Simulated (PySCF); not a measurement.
# SeO₂Cl₂: singlet, from a square planar (ligand arrangement 1) start

Aim: relax SeO₂Cl₂ as a singlet from a hand-made square planar (ligand arrangement 1) geometry, check by its vibrations whether the end is a minimum, and collect its spectrum and constants.

Program: PySCF 2.14.0. Level of theory: PBE0, basis Se def2-SVP, O def2-SVP, Cl def2-SVP, no relativity, density fitting. These are calculated values, not measurements.

### 1 Where the work starts

5 atoms, charge 0, spin multiplicity 1.

Bond lengths: Se1–O2 1.640 Å, Se1–O3 1.640 Å, Se1–Cl4 2.150 Å, Se1–Cl5 2.150 Å. Angles: O2–Se1–O3 90.0°, O2–Se1–Cl4 180.0°, O2–Se1–Cl5 90.0°, O3–Se1–Cl4 90.0°, O3–Se1–Cl5 180.0°, Cl4–Se1–Cl5 90.0°.

Coordinates in bohr (charge 0 multiplicity 1):
```
Se    0.0000    0.0000    0.0000
O    -3.0992    0.0000    0.0000
O     0.0000   -3.0992    0.0000
Cl    4.0629    0.0000    0.0000
Cl    0.0000    4.0629    0.0000
```

### 2 First SCF at the start

The steps below are one call of a driver around PySCF. For each, scf.py gives the equivalent set-up of the SCF; relaxations use the driver's own optimiser. After this first run the driver tries any further starts and a stability analysis.

File scf.py:

```python
from pyscf import gto, scf, dft
mol = gto.M(atom='''
Se     0.000000     0.000000     0.000000
O     -1.640000     0.000000     0.000000
O     -0.000000    -1.640000     0.000000
Cl     2.150000     0.000000     0.000000
Cl     0.000000     2.150000     0.000000''',
    basis={'Se': 'def2-SVP', 'O': 'def2-SVP', 'Cl': 'def2-SVP'},
    charge=0, spin=0)
mf = dft.RKS(mol, xc='PBE0')
mf.grids.atom_grid = (50, 194)
aux = {'Se': 'def2-universal-JKFIT', 'O': 'def2-universal-JKFIT', 'Cl': 'def2-universal-JKFIT'}
mf = mf.density_fit(auxbasis=aux)
mf.conv_tol = 1e-08
mf.diis_space = 10
mf.max_cycle = 60
mf.init_guess = 'minao'
mf.verbose = 4
mf.kernel()
```

Launch:

```sh
OMP_NUM_THREADS=2 python axn.py task.json out
```

The log of the run:

```text
init E= -3470.76571363046
  HOMO = -0.346694056395157  LUMO = -0.219822582270871  gap/eV = 3.45235
cycle= 1 E= -3470.27018615586  delta_E= 0.496  |g|= 1.39  |ddm|= 3.06
  HOMO = -0.145681324132378  LUMO = -0.109846170939071  gap/eV = 0.97512
cycle= 2 E= -3466.5446176685  delta_E= 3.73  |g|= 4.08  |ddm|= 5.37
  HOMO = -0.291081672940467  LUMO = -0.20592704689428  gap/eV = 2.31718
cycle= 3 E= -3470.62722341683  delta_E= -4.08  |g|= 0.528  |ddm|= 4.56
  HOMO = -0.232274062842134  LUMO = -0.195877644559848  gap/eV = 0.99040
cycle= 4 E= -3470.6735838481  delta_E= -0.0464  |g|= 0.408  |ddm|= 1.12
  HOMO = -0.285477340101138  LUMO = -0.204682176902908  gap/eV = 2.19855
cycle= 5 E= -3470.71633261242  delta_E= -0.0427  |g|= 0.0521  |ddm|= 0.413
  HOMO = -0.286992237057593  LUMO = -0.197303732144248  gap/eV = 2.44055
cycle= 6 E= -3470.71693040001  delta_E= -0.000598  |g|= 0.0196  |ddm|= 0.0526
  HOMO = -0.289799915509881  LUMO = -0.197872657366482  gap/eV = 2.50147
cycle= 7 E= -3470.71702377912  delta_E= -9.34e-05  |g|= 0.00208  |ddm|= 0.0196
  HOMO = -0.289719953493004  LUMO = -0.197766888977895  gap/eV = 2.50217
cycle= 8 E= -3470.71702491105  delta_E= -1.13e-06  |g|= 0.000547  |ddm|= 0.00287
  HOMO = -0.289750111046962  LUMO = -0.19779641818939  gap/eV = 2.50219
cycle= 9 E= -3470.71702497793  delta_E= -6.69e-08  |g|= 0.000154  |ddm|= 0.000595
  HOMO = -0.289761916528697  LUMO = -0.197794029499446  gap/eV = 2.50257
cycle= 10 E= -3470.71702498538  delta_E= -7.45e-09  |g|= 2.18e-05  |ddm|= 0.000236
  HOMO = -0.289767016195942  LUMO = -0.19779468954756  gap/eV = 2.50269
Extra cycle  E= -3470.71702498535  delta_E= 2.36e-11  |g|= 3.49e-05  |ddm|= 8.68e-05
converged SCF energy = -3470.71702498535
```

This step, with its further starts and checks, needed 6.2 s of wall time on 2 threads of Arm Neoverse V1, shared host.

The test of internal stability found no lower closed-shell solution.

### 3 Relaxation: square planar (ligand arrangement 1) start, singlet

The program finds C2v symmetry in the start, which this walk keeps.

scf.py: that of step 2 with these lines changed.

```diff
@@ -3,5 +3,5 @@
-Se     0.000000     0.000000     0.000000
-O     -1.640000     0.000000     0.000000
-O     -0.000000    -1.640000     0.000000
-Cl     2.150000     0.000000     0.000000
-Cl     0.000000     2.150000     0.000000''',
+Se    -0.269194    -0.269194     0.000000
+O     -1.909194    -0.269194     0.000000
+O     -0.269194    -1.909194     0.000000
+Cl     1.880806    -0.269194     0.000000
+Cl    -0.269194     1.880806     0.000000''',
@@ -17 +16,0 @@
-mf.init_guess = 'minao'
```

Steps of the walk:

```
step   energy (Eh)  change (kJ/mol)  largest symmetric gradient (Eh/bohr)
   0  -3470.717025             0.00                               0.07188
   1  -3470.738498           -56.38                               0.03443
   2  -3470.741821           -65.10                               0.00540
   3  -3470.742003           -65.58                               0.00140
   4  -3470.742022           -65.63                               0.00043
   5  -3470.742024           -65.64                               0.00006
```

The walk took 14 s.

After 5 steps and 65.6 kJ/mol it ends at C2v: Se–Cl 2.309 Å (×2), Se–O 1.615 Å (×2); Cl–Se–Cl 80.5°, Cl–Se–O 87.2° (×2), Cl–Se–O 167.6° (×2), O–Se–O 105.2°.

### 4 Is it a minimum? Harmonic modes

The point is checked on the finer grid, and tightened if its gradient asks for it. The Hessian and the dipole derivatives come from central differences of analytic gradients, with steps of 0.02 bohr.

scf.py: that of step 3 with these lines changed.

```diff
@@ -3,5 +3,5 @@
-Se    -0.269194    -0.269194     0.000000
-O     -1.909194    -0.269194     0.000000
-O     -0.269194    -1.909194     0.000000
-Cl     1.880806    -0.269194     0.000000
-Cl    -0.269194     1.880806     0.000000''',
+Se    -0.357395    -0.357395     0.000000
+O     -1.957703    -0.143569     0.000000
+O     -0.143569    -1.957703     0.000000
+Cl     1.943518    -0.165713     0.000000
+Cl    -0.165713     1.943518     0.000000''',
@@ -11 +11 @@
-mf.grids.atom_grid = (50, 194)
+mf.grids.atom_grid = (75, 302)
@@ -14 +14 @@
-mf.conv_tol = 1e-08
+mf.conv_tol = 1e-10
```

This SCF starts from the last density.

SCF at the final geometry:

```text
init E= -3470.74201979411
  HOMO = -0.321350860872991  LUMO = -0.220988105935503  gap/eV = 2.73101
cycle= 1 E= -3470.74201979406  delta_E= 5.28e-11  |g|= 1.87e-05  |ddm|= 2.15e-05
  HOMO = -0.321351630756121  LUMO = -0.220987376910552  gap/eV = 2.73105
cycle= 2 E= -3470.74201979358  delta_E= 4.75e-10  |g|= 5.03e-05  |ddm|= 5.59e-05
  HOMO = -0.32135119926986  LUMO = -0.220987798794717  gap/eV = 2.73103
cycle= 3 E= -3470.7420197941  delta_E= -5.17e-10  |g|= 1.01e-05  |ddm|= 4.38e-05
  HOMO = -0.321351134709079  LUMO = -0.220987868904796  gap/eV = 2.73102
cycle= 4 E= -3470.74201979412  delta_E= -1.86e-11  |g|= 1.03e-06  |ddm|= 8.2e-06
  HOMO = -0.32135111321111  LUMO = -0.220987893173616  gap/eV = 2.73102
Extra cycle  E= -3470.74201979413  delta_E= -1.36e-11  |g|= 2.49e-06  |ddm|= 3.62e-06
converged SCF energy = -3470.74201979413
```

The whole step took 48 s.

Geometry: C2v; Se–Cl 2.309 Å (×2), Se–O 1.615 Å (×2); Cl–Se–Cl 80.5°, Cl–Se–O 87.2° (×2), Cl–Se–O 167.6° (×2), O–Se–O 105.2°.

Harmonic modes (main isotopes):

```
symmetry  ω (cm⁻¹)  IR (km/mol)  μ (u)
      a2      186i          0.0  18.54
      a1       250          4.1  36.81
      b1       253         17.0  26.82
      b2       262         50.7  35.63
      a1       310         28.8  38.91
      b2       319          5.6  20.54
      a1       446         38.3  17.45
      a1       945         38.5  17.52
      b2       976         40.2  19.05
```

1 mode is imaginary, the largest at 186i cm⁻¹: a saddle point, not a minimum.

Properties at this point:

- Dipole moment: 1.34 D
- Highest occupied level: -8.74 eV
- Lowest empty level: -6.01 eV
- Rotational constants: 0.08364, 0.08096, 0.04114 cm⁻¹
- Zero-point energy (real modes): 22.5 kJ/mol
- Principal polarisabilities: 24.5, 67.2, 74.4 bohr³
- Atomisation energy without zero-point energy: 798 kJ/mol
- Principal traceless quadrupole moments about the centre of mass: -4.08, -3.40, 7.48 D Å

Populations by atom (charges in e):

```
 atom  Mulliken  Löwdin  polar tensor  Mayer order to Se1
  Se1      1.03    0.83          1.59                   –
 O2,3     -0.39   -0.35         -0.45                1.59
Cl4,5     -0.13   -0.07         -0.35                0.73
```

Outer orbital energies (eV). occupied: -11.52, -10.81, -10.37, -10.24, -9.71, -9.65, -9.43, -8.74; empty: -6.01, -4.85, 1.33, 2.10.

Mulliken populations on Se1: s 7.64, p 14.72, d 10.61.

### 5 Following the imaginary mode

The atoms are moved a little along the softest imaginary mode and relaxed again.

The program finds C2 symmetry in the start, which this walk keeps.

scf.py: that of step 4 with these lines changed.

```diff
@@ -3,5 +3,5 @@
-Se    -0.357395    -0.357395     0.000000
-O     -1.957703    -0.143569     0.000000
-O     -0.143569    -1.957703     0.000000
-Cl     1.943518    -0.165713     0.000000
-Cl    -0.165713     1.943518     0.000000''',
+Se    -0.357375    -0.357375     0.000000
+O     -1.957683    -0.143549     0.120000
+O     -0.143549    -1.957683    -0.120000
+Cl     1.943538    -0.165693     0.047209
+Cl    -0.165693     1.943538    -0.047209''',
@@ -11 +11 @@
-mf.grids.atom_grid = (75, 302)
+mf.grids.atom_grid = (50, 194)
@@ -14 +14 @@
-mf.conv_tol = 1e-10
+mf.conv_tol = 1e-08
```

The optimiser's trace:

| step | energy (Eh) | change (kJ/mol) | largest symmetric gradient (Eh/bohr) |
| --- | --- | --- | --- |
| 0 | -3470.743499 | 0.00 | 0.00476 |
| 1 | -3470.754557 | -29.03 | 0.01354 |
| 2 | -3470.774233 | -80.69 | 0.04224 |
| 3 | -3470.788725 | -118.74 | 0.07248 |
| 4 | -3470.815000 | -187.73 | 0.02447 |
| 5 | -3470.833409 | -236.06 | 0.01940 |
| 6 | -3470.844623 | -265.50 | 0.00555 |
| 7 | -3470.845201 | -267.02 | 0.00453 |
| 8 | -3470.845605 | -268.08 | 0.00132 |
| 9 | -3470.845621 | -268.12 | 0.00023 |
| 10 | -3470.845621 | -268.12 | 0.00005 |

The walk took 29 s.

Positions (Å) and forces (eV/Å) along the way:

```
step 0
Se  -0.357  -0.357   0.000  -0.137  -0.136   0.000
O   -1.958  -0.144   0.120   0.245  -0.064   0.234
O   -0.144  -1.958  -0.120  -0.064   0.245  -0.234
Cl   1.944  -0.166   0.047  -0.032  -0.012   0.204
Cl  -0.166   1.944  -0.047  -0.012  -0.032  -0.204
step 1
Se  -0.349  -0.349   0.000  -0.458  -0.458   0.000
O   -1.932  -0.162   0.312   0.696   0.033   0.525
O   -0.162  -1.932  -0.312   0.033   0.696  -0.525
Cl   1.943  -0.182   0.216  -0.309   0.039   0.510
Cl  -0.182   1.943  -0.216   0.039  -0.309  -0.510
step 5
Se  -0.380  -0.380   0.000   0.998   0.997   0.000
O   -1.618  -0.186   0.991   0.554  -0.524  -0.041
O   -0.186  -1.618  -0.991  -0.524   0.554   0.042
Cl   1.702  -0.199   0.822  -0.784  -0.244   0.298
Cl  -0.199   1.702  -0.822  -0.244  -0.784  -0.298
step 10
Se  -0.324  -0.324   0.000  -0.002  -0.001   0.001
O   -1.458  -0.252   1.107   0.003  -0.004   0.001
O   -0.252  -1.458  -1.107  -0.004   0.002  -0.002
Cl   1.601  -0.247   1.006   0.001   0.001  -0.003
Cl  -0.247   1.601  -1.006   0.001   0.001   0.003
```

After 10 steps and 268.1 kJ/mol it ends at C2v: Se–Cl 2.173 Å (×2), Se–O 1.587 Å (×2); Cl–Se–Cl 98.7°, Cl–Se–O 108.0° (×4), O–Se–O 123.5°.

### 6 Hessian and properties

As before: finer grid, then central differences.

scf.py: that of step 5 with these lines changed.

```diff
@@ -3,5 +3,5 @@
-Se    -0.357375    -0.357375     0.000000
-O     -1.957683    -0.143549     0.120000
-O     -0.143549    -1.957683    -0.120000
-Cl     1.943538    -0.165693     0.047209
-Cl    -0.165693     1.943538    -0.047209''',
+Se    -0.291612    -0.291612     0.000000
+O     -1.425453    -0.218912     1.107716
+O     -0.218912    -1.425453    -1.107716
+Cl     1.632949    -0.214998     1.006406
+Cl    -0.214998     1.632949    -1.006406''',
@@ -11 +11 @@
-mf.grids.atom_grid = (50, 194)
+mf.grids.atom_grid = (75, 302)
@@ -14 +14 @@
-mf.conv_tol = 1e-08
+mf.conv_tol = 1e-10
```

SCF at the final geometry:

```text
init E= -3470.84555875985
  HOMO = -0.358102248500365  LUMO = -0.147512293041041  gap/eV = 5.73044
cycle= 1 E= -3470.84555875928  delta_E= 5.73e-10  |g|= 5.66e-05  |ddm|= 6.18e-05
  HOMO = -0.358103117223738  LUMO = -0.147512065752011  gap/eV = 5.73047
cycle= 2 E= -3470.84555875512  delta_E= 4.16e-09  |g|= 0.000152  |ddm|= 0.000166
  HOMO = -0.358102544052525  LUMO = -0.147512174981557  gap/eV = 5.73046
cycle= 3 E= -3470.84555875994  delta_E= -4.81e-09  |g|= 1.55e-06  |ddm|= 0.000121
  HOMO = -0.358102478555821  LUMO = -0.147512203083204  gap/eV = 5.73045
cycle= 4 E= -3470.84555875992  delta_E= 1.77e-11  |g|= 1.83e-07  |ddm|= 1.4e-06
  HOMO = -0.358102519099656  LUMO = -0.147512209896991  gap/eV = 5.73045
Extra cycle  E= -3470.84555875994  delta_E= -2.09e-11  |g|= 3.57e-07  |ddm|= 5.33e-07
converged SCF energy = -3470.84555875994
```

The whole step needed 49 s of wall time on 2 threads of Arm Neoverse V1, shared host.

Geometry: C2v; Se–Cl 2.173 Å (×2), Se–O 1.587 Å (×2); Cl–Se–Cl 98.7°, Cl–Se–O 107.9° (×4), O–Se–O 123.6°.

Modes, for the most abundant isotopes:

| symmetry | ω (cm⁻¹) | IR (km/mol) | type |
| --- | --- | --- | --- |
| a2 | 142 | 0.0 | bend |
| a1 | 157 | 0.1 | bend |
| b1 | 252 | 9.0 | bend |
| b2 | 302 | 12.6 | bend |
| a1 | 320 | 12.0 | bend |
| a1 | 408 | 69.9 | mixed |
| b2 | 410 | 144 | mixed |
| a1 | 995 | 58.6 | stretch |
| b1 | 1080 | 80.9 | stretch |

All wavenumbers are real: a minimum.

Constants and moments:

```
Dipole moment                                                   : 1.69 D
Highest occupied level                                          : -9.74 eV
Lowest empty level                                              : -4.01 eV
Rotational constants                                            : 0.08887, 0.06669, 0.05311 cm⁻¹
Zero-point energy                                               : 24.3 kJ/mol
Principal polarisabilities                                      : 39.1, 48.9, 56.9 bohr³
Atomisation energy without zero-point energy                    : 1070 kJ/mol
Principal traceless quadrupole moments about the centre of mass : -5.90, 0.16, 5.73 D Å
Entropy at 298.15 K and 1 bar                                   : 334.7 J/(mol K)
Heat capacity Cp at 298.15 K                                    : 85.4 J/(mol K)
Enthalpy at 298.15 K above 0 K                                  : 18.45 kJ/mol
Rotational symmetry number                                      : 2
```

Charges (e) and bond orders:

```csv
atom,Mulliken,Löwdin,polar tensor,Mayer order to Se1
Se1,1.07,0.82,2.14,–
"O2,3",-0.43,-0.39,-0.63,1.70
"Cl4,5",-0.11,-0.02,-0.44,0.89
```

Mulliken populations on Se1: s 7.43, p 14.77, d 10.72.

### 7 The points found, side by side

| spin | group | bonds | imaginary modes (cm⁻¹) | ΔE (kJ/mol) | with zero-point energy |
| --- | --- | --- | --- | --- | --- |
| singlet | C2v | Se–Cl 2.173 Å (×2), Se–O 1.587 Å (×2) | none | 0.0 | 0.0 |
| singlet | C2v | Se–Cl 2.309 Å (×2), Se–O 1.615 Å (×2) | 186i | 271.8 | – |

### 8 Summary of results

```
                                 quantity                                                                                      value
                                  minimum                                                                               singlet, C2v
                                 geometry  Se–Cl 2.173 Å (×2), Se–O 1.587 Å (×2); Cl–Se–Cl 98.7°, Cl–Se–O 107.9° (×4), O–Se–O 123.6°
                       wavenumbers (cm⁻¹)  142 (a2), 157 (a1), 252 (b1), 302 (b2), 320 (a1), 408 (a1), 410 (b2), 995 (a1), 1080 (b1)
                            dipole moment                                                                                     1.69 D
     highest occupied, lowest empty level                                                                            -9.74, -4.01 eV
               polar-tensor charge of Se1                                                                                    +2.14 e
                        zero-point energy                                                                                24.3 kJ/mol
                      entropy at 298.15 K                                                                            334.7 J/(mol K)
atomisation energy (no zero-point energy)                                                                                1070 kJ/mol
```

**Reading.** From C2v at the start the molecule goes to a C2v minimum, after a first stop at a saddle point 271.8 kJ/mol higher, from which it was pushed off along an imaginary mode. The strongest infrared band lies at 410 cm⁻¹ (b2, mixed). Only this shape and spin were tried, so other structures or states may lie lower.

The search up to here took 2.4 min.
